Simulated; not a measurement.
# CH2NTe with multiplicity 2: molecular dynamics

Aim: follow the molecule's vibrations and see whether its bonds hold. The start is relaxed first. Runs: 150 steps of 0.25 fs at constant energy, with velocities drawn for 300 K; 150 steps of 0.25 fs under a Langevin thermostat at 100 K. SMILES of the start: C=N[Te].

Program: an electronic-structure code. Level of theory: UKS BLYP-D4/def2-SVP. These are calculated values, not measurements.

### Step 1. Starting point

Bond lengths: C1–N2 1.250 Å, N2–Te3 1.926 Å, C1–H4 1.089 Å, C1–H5 1.084 Å. Angles: C1–N2–Te3 142.5°, N2–C1–H4 124.3°, N2–C1–H5 119.1°, H4–C1–H5 116.6°.

As a file:

```xyz
5

C    -0.4336    0.3356   -0.2889
N     0.6771    0.0456    0.2058
Te    1.6210   -1.3598    1.1246
H    -1.2948   -0.3310   -0.2968
H    -0.5697    1.3095   -0.7448
```

### Step 2. Preparing the start

input.yaml reads:

```yaml
crystal:
  periodic: [false, false, false]
  atoms:
    - { symbol: C, position_ang: [-0.4336, 0.33558, -0.28888] }
    - { symbol: "N", position_ang: [0.67712, 0.04564, 0.20577] }
    - { symbol: Te, position_ang: [1.62098, -1.35975, 1.12464] }
    - { symbol: H, position_ang: [-1.29477, -0.33103, -0.29675] }
    - { symbol: H, position_ang: [-0.56974, 1.30955, -0.74478] }
magnetization:
  spin_polarized: true
  initial_magnetization: 1
basis:
  gaussian: { orbitals: def2-SVP }
hamiltonian:
  xc: blyp
  dispersion: d4
relax:
  f_tol: 0.02
  max_steps: 40
```

On the command line:

```console
$ dft run input.yaml --threads 1 --pin off --max-ram 2048MiB --backend cpu --events-out ev --progress --plain --runs-dir out
```

What it wrote, shortened:

```text
Warning: RAYON_NUM_THREADS=1 ignored (pool sized by the plan → 1); use --threads N
[...]
Functional definition: BLYP
[...]
766 factors; their error is unknown
[...]
mean field -9846.92911796 eV, -361.8679705966 hartree, gradient 7.8e-5 eV, S^2 0.752507; 1 other end points of the search recorded, 0 dependent functions left out
[...]
reference -9846.92937340 eV, -361.8679799839 hartree; 20, 19 occupied and 44, 45 virtual orbitals, 766 factors
relax step   1: F+E_penalty+E_count = -9847.14327739 eV  Δ(F+E_penalty+E_count) = +0.000e0 eV  max|allowed force component| = 1.264e0 eV/Å  Δτ_max = 0.0000 Å  (46 SCF iters, accepted)
[...]
relax step   7: F+E_penalty+E_count = -9847.25799604 eV  Δ(F+E_penalty+E_count) = -3.718e-4 eV  max|allowed force component| = 1.239e-1 eV/Å  Δτ_max = 0.0016 Å  (26 SCF iters, accepted)
[...]
relax step   8: F+E_penalty+E_count = -9847.25953091 eV  Δ(F+E_penalty+E_count) = -1.535e-3 eV  max|allowed force component| = 9.709e-3 eV/Å  Δτ_max = 0.0130 Å  (34 SCF iters, accepted)
766 factors; their error is unknown
mean field -9847.04940194 eV, -361.8723909514 hartree, gradient 1.6e-5 eV, S^2 0.752716; 2 other end points of the search recorded, 0 dependent functions left out
[...]
reference -9847.04966104 eV, -361.8724004734 hartree; 20, 19 occupied and 44, 45 virtual orbitals, 766 factors
Total energy: -9847.25979001 eV, -361.8801225706 hartree
Atom 0 at    -0.441189     0.347172    -0.296035 Å, force    -0.002044    -0.000222     0.000723 eV/Å
Atom 1 at     0.701095     0.079038     0.202762 Å, force     0.000458     0.004400    -0.001469 eV/Å
Atom 2 at     1.649967    -1.418232     1.157474 Å, force    -0.009421     0.000938    -0.003926 eV/Å
Atom 3 at    -1.310623    -0.348269    -0.294436 Å, force     0.009709    -0.004568     0.004830 eV/Å
Atom 4 at    -0.599260     1.340281    -0.769764 Å, force     0.001297    -0.000548    -0.000157 eV/Å
Dipole moment:    -0.273483    -0.031734    -0.078685 e Å
```

Run time: 18 s. Hardware: 1 thread of Arm Neoverse V2, shared host; peak memory 0.13 GiB.

The steps of the relaxation:

| step | energy from step 1 (eV) | largest force component (eV/Å) |
| --- | --- | --- |
| 1 | 0.0000 | 1.2641 |
| 2 | -0.1086 | 0.2375 |
| 3 | -0.1135 | 0.1320 |
| 4 | -0.1142 | 0.1348 |
| 5 | -0.1143 | 0.1464 |
| 6x | -0.1143 | 0.1452 |
| 7 | -0.1147 | 0.1239 |
| 8 | -0.1163 | 0.0097 |

Step 1 is the start. 1 step was tried and not accepted (6; marked x where the table lists them).

After: Bond lengths: C1–N2 1.275 Å, N2–Te3 2.013 Å, C1–H4 1.113 Å, C1–H5 1.112 Å. Angles: C1–N2–Te3 139.8°, N2–C1–H4 124.6°, N2–C1–H5 118.8°, H4–C1–H5 116.6°.

### Step 3. Run 1

150 steps of 0.25 fs at constant energy, with velocities drawn for 300 K, from the relaxed start.

input.yaml reads:

```yaml
crystal:
  periodic: [false, false, false]
  atoms:
    - { symbol: C, position_ang: [-0.441189, 0.347172, -0.296035] }
    - { symbol: "N", position_ang: [0.701095, 0.079038, 0.202762] }
    - { symbol: Te, position_ang: [1.649967, -1.418232, 1.157474] }
    - { symbol: H, position_ang: [-1.310623, -0.348269, -0.294436] }
    - { symbol: H, position_ang: [-0.59926, 1.340281, -0.769764] }
magnetization:
  spin_polarized: true
  initial_magnetization: 1
basis:
  gaussian: { orbitals: def2-SVP }
hamiltonian:
  xc: blyp
  dispersion: d4
md:
  timestep: 0.25
  n_steps: 150
  ensemble: nve
  temperature: 300.0
  initial_velocities: maxwell_boltzmann
  seed: 705171
```

On the command line:

```console
$ dft run input.yaml --threads 1 --pin off --max-ram 2048MiB --backend cpu --events-out ev --progress --plain --runs-dir out
```

What it wrote, shortened:

```text
Warning: RAYON_NUM_THREADS=1 ignored (pool sized by the plan → 1); use --threads N
[...]
[... 1 set-up line as earlier in the session ...]
[...]
766 factors; their error is unknown
[...]
mean field -9847.04940198 eV, -361.8723909528 hartree, gradient 4.9e-5 eV, S^2 0.752716; 1 other end points of the search recorded, 0 dependent functions left out
[...]
reference -9847.04966103 eV, -361.8724004730 hartree; 20, 19 occupied and 44, 45 virtual orbitals, 766 factors
md step     0: t =     0.00 fs  T =   300.0 K  F+E_penalty+E_count = -9847.25953094 eV  E_kin = 0.116334 eV  conserved = -9847.14319694 eV  (54 SCF iters)
[...]
md step    19: t =     4.75 fs  T =   216.9 K  F+E_penalty+E_count = -9847.22727071 eV  E_kin = 0.084102 eV  conserved = -9847.14316868 eV  (27 SCF iters)
[...]
md step    38: t =     9.50 fs  T =   132.9 K  F+E_penalty+E_count = -9847.19464793 eV  E_kin = 0.051529 eV  conserved = -9847.14311855 eV  (26 SCF iters)
[...]
md step    57: t =    14.25 fs  T =    98.1 K  F+E_penalty+E_count = -9847.18112953 eV  E_kin = 0.038032 eV  conserved = -9847.14309764 eV  (26 SCF iters)
[...]
md step    75: t =    18.75 fs  T =    71.4 K  F+E_penalty+E_count = -9847.17078677 eV  E_kin = 0.027669 eV  conserved = -9847.14311824 eV  (26 SCF iters)
md step    76: t =    19.00 fs  T =    65.4 K  F+E_penalty+E_count = -9847.16848824 eV  E_kin = 0.025378 eV  conserved = -9847.14311033 eV  (26 SCF iters)
```

### Step 4. More of the same log: dynamics from the start

The log, continued, shortened:

```text
md step    77: t =    19.25 fs  T =    60.7 K  F+E_penalty+E_count = -9847.16664871 eV  E_kin = 0.023545 eV  conserved = -9847.14310416 eV  (26 SCF iters)
[...]
md step    95: t =    23.75 fs  T =    98.1 K  F+E_penalty+E_count = -9847.18120860 eV  E_kin = 0.038041 eV  conserved = -9847.14316776 eV  (27 SCF iters)
[...]
md step   113: t =    28.25 fs  T =   119.6 K  F+E_penalty+E_count = -9847.18954452 eV  E_kin = 0.046372 eV  conserved = -9847.14317253 eV  (28 SCF iters)
[...]
md step   131: t =    32.75 fs  T =   180.6 K  F+E_penalty+E_count = -9847.21316105 eV  E_kin = 0.070024 eV  conserved = -9847.14313661 eV  (27 SCF iters)
[...]
md step   149: t =    37.25 fs  T =   203.4 K  F+E_penalty+E_count = -9847.22196510 eV  E_kin = 0.078857 eV  conserved = -9847.14310773 eV  (27 SCF iters)
[...]
md step   150: t =    37.50 fs  T =   203.0 K  F+E_penalty+E_count = -9847.22184075 eV  E_kin = 0.078730 eV  conserved = -9847.14311097 eV  (54 SCF iters)
Total energy: -9847.22210082 eV, -361.8787375183 hartree
Atom 0 at    -0.452596     0.401947    -0.331124 Å, force     0.803908    -0.140057     0.494704 eV/Å
Atom 1 at     0.644056     0.036873     0.207817 Å, force     0.347076     0.110697     0.001754 eV/Å
Atom 2 at     1.656915    -1.420146     1.160486 Å, force    -0.261242     0.183951    -0.160569 eV/Å
Atom 3 at    -1.324820    -0.243746    -0.335225 Å, force    -0.851342    -0.428385    -0.160003 eV/Å
Atom 4 at    -0.536021     1.411247    -0.762385 Å, force    -0.038400     0.273793    -0.175886 eV/Å
Dipole moment:    -0.260111     0.006058    -0.088464 e Å
```

Wall time 4.4 min (1 thread of Arm Neoverse V2, shared host); peak memory 0.12 GiB.

### Step 5. Frames and traces

The trajectory, every 8 steps (energies from step 0):

| time (fs) | T (K) | potential energy change (meV/atom) | total energy change (meV/atom) |
| --- | --- | --- | --- |
| 0.0 | 300 | 0.0 | 0.00 |
| 2.0 | 245 | 4.3 | 0.02 |
| 4.0 | 216 | 6.5 | 0.01 |
| 6.0 | 195 | 8.1 | 0.01 |
| 8.0 | 131 | 13.1 | 0.02 |
| 10.0 | 143 | 12.2 | 0.01 |
| 12.0 | 153 | 11.4 | 0.00 |
| 14.0 | 101 | 15.5 | 0.02 |
| 16.0 | 114 | 14.4 | 0.01 |
| 18.0 | 93 | 16.1 | 0.01 |
| 20.0 | 56 | 19.0 | 0.02 |
| 22.0 | 96 | 15.8 | 0.01 |
| 24.0 | 92 | 16.1 | 0.01 |
| 26.0 | 66 | 18.2 | 0.02 |
| 28.0 | 116 | 14.3 | 0.01 |
| 30.0 | 120 | 14.0 | 0.01 |
| 32.0 | 149 | 11.7 | 0.02 |
| 34.0 | 229 | 5.5 | 0.00 |
| 36.0 | 222 | 6.0 | 0.01 |
| 37.5 | 203 | 7.5 | 0.02 |

time (fs), T (K) and a bar:
```
      0.0        300 ##############################
      1.8        255 ########################
      3.2        217 ####################
      5.0        215 ####################
      6.5        178 ###############
      8.2        127 #########
      9.8        138 ##########
     11.5        160 #############
     13.0        125 ########
     14.8         98 #####
     16.2        117 #######
     18.0         93 ####
     19.5         57 
     21.2         77 ##
     22.8        107 ######
     24.5         80 ###
     26.0         66 #
     27.8        110 #######
     29.2        124 ########
     31.0        123 ########
     32.5        170 ##############
     34.2        234 ######################
     35.8        228 #####################
     37.5        203 ##################
```

### Step 6. Frames from the trajectory

Positions (Å) and forces (eV/Å):

```xyz
5
time_fs=4.8 T=217 dE=0.0323
C    -0.455    0.369   -0.318    0.198   -0.078    0.480
N     0.686    0.087    0.190   -0.139    0.031   -0.098
Te    1.654   -1.422    1.161   -0.262    0.311   -0.261
H    -1.331   -0.301   -0.299   -0.179   -0.405   -0.022
H    -0.688    1.373   -0.728    0.383    0.141   -0.099
5
time_fs=9.5 T=133 dE=0.0649
C    -0.467    0.388   -0.331   -0.636   -0.528    0.552
N     0.670    0.096    0.176    0.057   -0.132    0.066
Te    1.657   -1.425    1.163   -0.460    0.561   -0.464
H    -1.368   -0.315   -0.311    0.656    0.400   -0.131
H    -0.701    1.422   -0.704    0.383   -0.301   -0.023
5
time_fs=14.0 T=101 dE=0.0774
C    -0.484    0.400   -0.335    1.093    0.019    0.606
N     0.655    0.102    0.164    0.417   -0.401    0.398
Te    1.659   -1.427    1.165   -0.617    0.726   -0.607
H    -1.320   -0.288   -0.347   -0.845   -0.566   -0.137
H    -0.645    1.430   -0.692   -0.047    0.222   -0.260
5
time_fs=18.8 T=71 dE=0.0887
C    -0.490    0.409   -0.330   -0.141   -0.438   -0.072
N     0.646    0.103    0.157    0.551   -0.622    0.674
Te    1.661   -1.428    1.166   -0.665    0.775   -0.647
H    -1.370   -0.314   -0.409    0.502    0.645    0.048
H    -0.591    1.456   -0.723   -0.248   -0.360   -0.001
5
time_fs=23.5 T=103 dE=0.0765
C    -0.494    0.413   -0.325    0.787   -0.050   -0.201
N     0.644    0.094    0.160    0.221   -0.533    0.615
Te    1.661   -1.427    1.166   -0.661    0.734   -0.617
H    -1.363   -0.254   -0.462   -0.233   -0.253    0.190
H    -0.585    1.430   -0.760   -0.114    0.101    0.013
5
time_fs=28.0 T=116 dE=0.0716
C    -0.487    0.414   -0.323    0.598   -0.218   -0.268
N     0.646    0.078    0.172   -0.167   -0.260    0.341
Te    1.661   -1.426    1.165   -0.581    0.613   -0.514
H    -1.381   -0.226   -0.475   -0.005   -0.317    0.321
H    -0.599    1.416   -0.790    0.155    0.181    0.121
5
time_fs=32.8 T=181 dE=0.0464
C    -0.470    0.412   -0.326   -0.230   -0.505   -0.192
N     0.646    0.058    0.189   -0.153    0.002    0.090
Te    1.659   -1.423    1.163   -0.434    0.420   -0.351
H    -1.393   -0.250   -0.426    0.620    0.306    0.222
H    -0.586    1.426   -0.795    0.197   -0.224    0.231
5
time_fs=37.5 T=203 dE=0.0377
C    -0.453    0.402   -0.331    0.804   -0.140    0.495
N     0.644    0.037    0.208    0.347    0.111    0.002
Te    1.657   -1.420    1.161   -0.261    0.184   -0.161
H    -1.325   -0.244   -0.335   -0.851   -0.428   -0.160
H    -0.536    1.411   -0.762   -0.038    0.274   -0.176
```

On run 1: The temperature starts at 300 K and averages 129 K in the second half, where it ranges from 56 to 239 K. About half is expected from a start at a minimum: kinetic energy passes into potential energy until both shares match. The total energy strays from its start by at most 0.02 meV/atom, 0.2 % of the mean kinetic energy, which is good for a step of 0.25 fs. The bonding pattern survives the run.

### Step 7. Run 2

150 steps of 0.25 fs under a Langevin thermostat at 100 K, from the relaxed start.

Edit input.yaml of step 3 so:

```diff
@@ -19,5 +19,6 @@
   n_steps: 150
-  ensemble: nve
-  temperature: 300.0
+  ensemble: nvt_langevin
+  temperature: 100.0
   initial_velocities: maxwell_boltzmann
-  seed: 705171
+  seed: 141301
+  friction: 0.02
```

On the command line:

```console
$ dft run input.yaml --threads 1 --pin off --max-ram 2048MiB --backend cpu --events-out ev --progress --plain --runs-dir out
```

What it wrote, shortened:

```text
Warning: RAYON_NUM_THREADS=1 ignored (pool sized by the plan → 1); use --threads N
[...]
[... 1 set-up line as earlier in the session ...]
[...]
766 factors; their error is unknown
[...]
mean field -9847.04940198 eV, -361.8723909528 hartree, gradient 4.9e-5 eV, S^2 0.752716; 1 other end points of the search recorded, 0 dependent functions left out
[...]
reference -9847.04966103 eV, -361.8724004730 hartree; 20, 19 occupied and 44, 45 virtual orbitals, 766 factors
md step     0: t =     0.00 fs  T =    80.0 K  F+E_penalty+E_count = -9847.25953094 eV  E_kin = 0.051704 eV  (54 SCF iters)
[...]
md step    19: t =     4.75 fs  T =    49.3 K  F+E_penalty+E_count = -9847.22840814 eV  E_kin = 0.031874 eV  (26 SCF iters)
[...]
md step    38: t =     9.50 fs  T =    88.6 K  F+E_penalty+E_count = -9847.24216008 eV  E_kin = 0.057284 eV  (28 SCF iters)
[...]
md step    57: t =    14.25 fs  T =    56.5 K  F+E_penalty+E_count = -9847.22629912 eV  E_kin = 0.036515 eV  (28 SCF iters)
[...]
md step    74: t =    18.50 fs  T =    61.2 K  F+E_penalty+E_count = -9847.24021286 eV  E_kin = 0.039531 eV  (26 SCF iters)
md step    75: t =    18.75 fs  T =    64.5 K  F+E_penalty+E_count = -9847.23965742 eV  E_kin = 0.041686 eV  (27 SCF iters)
```

### Step 8. The log goes on: dynamics from the start

Output, continued, shortened:

```text
md step    76: t =    19.00 fs  T =    63.1 K  F+E_penalty+E_count = -9847.23885460 eV  E_kin = 0.040789 eV  (77 SCF iters)
[...]
md step    94: t =    23.50 fs  T =    68.4 K  F+E_penalty+E_count = -9847.23746812 eV  E_kin = 0.044189 eV  (27 SCF iters)
[...]
md step   112: t =    28.00 fs  T =    72.1 K  F+E_penalty+E_count = -9847.23508339 eV  E_kin = 0.046588 eV  (28 SCF iters)
[...]
md step   130: t =    32.50 fs  T =    89.7 K  F+E_penalty+E_count = -9847.24516460 eV  E_kin = 0.057954 eV  (27 SCF iters)
[...]
md step   148: t =    37.00 fs  T =    68.1 K  F+E_penalty+E_count = -9847.22614970 eV  E_kin = 0.044011 eV  (26 SCF iters)
[...]
md step   149: t =    37.25 fs  T =    66.5 K  F+E_penalty+E_count = -9847.22634306 eV  E_kin = 0.042985 eV  (27 SCF iters)
[...]
md step   150: t =    37.50 fs  T =    63.4 K  F+E_penalty+E_count = -9847.22666628 eV  E_kin = 0.040962 eV  (86 SCF iters)
Total energy: -9847.22692494 eV, -361.8789148013 hartree
Atom 0 at    -0.453665     0.413874    -0.199855 Å, force    -0.731836     0.808111    -0.916287 eV/Å
Atom 1 at     0.710497     0.126797     0.169539 Å, force     1.365255    -0.709682     0.729946 eV/Å
Atom 2 at     1.667179    -1.396943     1.137722 Å, force    -0.148745     0.234929    -0.140570 eV/Å
Atom 3 at    -1.351240    -0.216173    -0.101366 Å, force    -0.301915    -0.232161     0.170897 eV/Å
Atom 4 at    -0.574369     1.371314    -0.767821 Å, force    -0.182758    -0.101198     0.156014 eV/Å
Dipole moment:    -0.293255    -0.022157    -0.057366 e Å
```

Run time: 4.5 min. Hardware: 1 thread of Arm Neoverse V2, shared host; peak memory 0.13 GiB.

### Step 9. What the atoms did

One step in 8; energies are changes from step 0:

| time (fs) | T (K) | potential energy change (meV/atom) |
| --- | --- | --- |
| 0.0 | 80 | 0.0 |
| 2.0 | 64 | 3.3 |
| 4.0 | 56 | 6.0 |
| 6.0 | 57 | 6.0 |
| 8.0 | 53 | 6.5 |
| 10.0 | 96 | 2.1 |
| 12.0 | 68 | 2.3 |
| 14.0 | 58 | 6.3 |
| 16.0 | 49 | 6.3 |
| 18.0 | 55 | 3.9 |
| 20.0 | 57 | 4.9 |
| 22.0 | 71 | 3.4 |
| 24.0 | 53 | 5.6 |
| 26.0 | 40 | 8.5 |
| 28.0 | 72 | 4.9 |
| 30.0 | 83 | 2.1 |
| 32.0 | 91 | 2.7 |
| 34.0 | 83 | 3.8 |
| 36.0 | 67 | 6.1 |
| 37.5 | 63 | 6.6 |

time (fs), T (K) and a bar:
```
      0.0         80 ######################
      1.8         70 #################
      3.2         56 #########
      5.0         49 #####
      6.5         58 ##########
      8.2         51 ######
      9.8         91 #############################
     11.5         69 ################
     13.0         59 ###########
     14.8         57 #########
     16.2         55 ########
     18.0         55 #########
     19.5         54 ########
     21.2         66 ###############
     22.8         80 ######################
     24.5         47 ####
     26.0         40 
     27.8         68 ################
     29.2         94 ##############################
     31.0         76 ####################
     32.5         90 ############################
     34.2         84 #########################
     35.8         67 ###############
     37.5         63 #############
```

### Step 10. Frames from the trajectory

Extended XYZ, with forces in eV/Å:

```xyz
5
time_fs=4.8 T=49 dE=0.0311
C    -0.456    0.359   -0.280    1.132    0.048    0.234
N     0.718    0.075    0.204   -1.527    0.585   -0.650
Te    1.651   -1.417    1.156    0.073   -0.132    0.057
H    -1.323   -0.338   -0.277    0.053   -0.047    0.077
H    -0.643    1.361   -0.763    0.268   -0.455    0.282
5
time_fs=9.5 T=89 dE=0.0174
C    -0.451    0.365   -0.265    0.325   -0.844    0.386
N     0.717    0.079    0.192   -0.727    0.261   -0.217
Te    1.651   -1.415    1.153    0.051   -0.084    0.005
H    -1.341   -0.317   -0.251    0.290    0.036    0.102
H    -0.634    1.341   -0.718    0.062    0.631   -0.276
5
time_fs=14.0 T=58 dE=0.0316
C    -0.439    0.366   -0.254   -0.972    1.398   -0.768
N     0.707    0.089    0.178    1.090   -0.362    0.523
Te    1.651   -1.411    1.150    0.002    0.018   -0.060
H    -1.328   -0.280   -0.209   -0.297   -0.358    0.058
H    -0.620    1.394   -0.718    0.177   -0.696    0.246
5
time_fs=18.8 T=65 dE=0.0199
C    -0.442    0.385   -0.251   -1.026   -0.338    0.083
N     0.711    0.096    0.174    0.851   -0.371    0.426
Te    1.652   -1.410    1.146   -0.036    0.064   -0.100
H    -1.350   -0.279   -0.169    0.345    0.198   -0.066
H    -0.600    1.381   -0.679   -0.135    0.447   -0.344
5
time_fs=23.5 T=68 dE=0.0221
C    -0.460    0.400   -0.251    1.254   -0.030    0.560
N     0.728    0.101    0.179   -1.174    0.287   -0.393
Te    1.653   -1.408    1.143   -0.031    0.029   -0.075
H    -1.340   -0.266   -0.143   -0.066   -0.027   -0.068
H    -0.620    1.414   -0.691    0.017   -0.258   -0.024
5
time_fs=28.0 T=72 dE=0.0244
C    -0.464    0.407   -0.241    1.320   -0.068    0.562
N     0.731    0.110    0.179   -1.318    0.318   -0.476
Te    1.656   -1.406    1.141   -0.061    0.076   -0.078
H    -1.349   -0.246   -0.107   -0.067   -0.100   -0.036
H    -0.640    1.404   -0.714    0.125   -0.226    0.027
5
time_fs=32.8 T=95 dE=0.0148
C    -0.452    0.410   -0.218   -0.578   -0.541    0.116
N     0.718    0.122    0.174    0.530   -0.328    0.306
Te    1.661   -1.401    1.137   -0.105    0.174   -0.122
H    -1.360   -0.236   -0.102    0.210    0.024    0.046
H    -0.623    1.363   -0.719   -0.057    0.671   -0.345
5
time_fs=37.5 T=63 dE=0.0329
C    -0.454    0.414   -0.200   -0.732    0.808   -0.916
N     0.711    0.127    0.170    1.365   -0.710    0.730
Te    1.667   -1.397    1.138   -0.149    0.235   -0.141
H    -1.351   -0.216   -0.101   -0.302   -0.232    0.171
H    -0.574    1.371   -0.768   -0.183   -0.101    0.156
```

Reading of run 2. Against a set 100 K the second half averages 70 K with a spread of 16 K; 5 meV/atom has gone into potential energy, and a thermostat that acts over some 50 fs has not made it up in 38 fs. The bonding pattern survives the run.

### Step 11. Outcome

```
                                 quantity                                    value
                  relaxation of the start                  6 moves, 0.116 eV lower
                            run 1: length                     150 steps of 0.25 fs
  run 1: temperature, first and last step                            300 and 203 K
          run 1: temperature, second half             mean 129 K, from 56 to 239 K
     run 1: potential energy, second half  +13 meV/atom from this run's first step
run 1: largest change of the total energy                            0.02 meV/atom
            run 1: bonds formed or broken                                        0
                            run 2: length                     150 steps of 0.25 fs
  run 2: temperature, first and last step                              80 and 63 K
          run 2: temperature, second half               mean 70 K, from 35 to 95 K
     run 2: potential energy, second half   +5 meV/atom from this run's first step
            run 2: bonds formed or broken                                        0
```

What this shows: Mean temperatures of the second halves: 129 K, 70 K. No bond formed or broke in any run. Averages from a run of 38 fs with 5 atoms are rough. The nuclei move classically, without zero-point motion, which matters most for hydrogen.
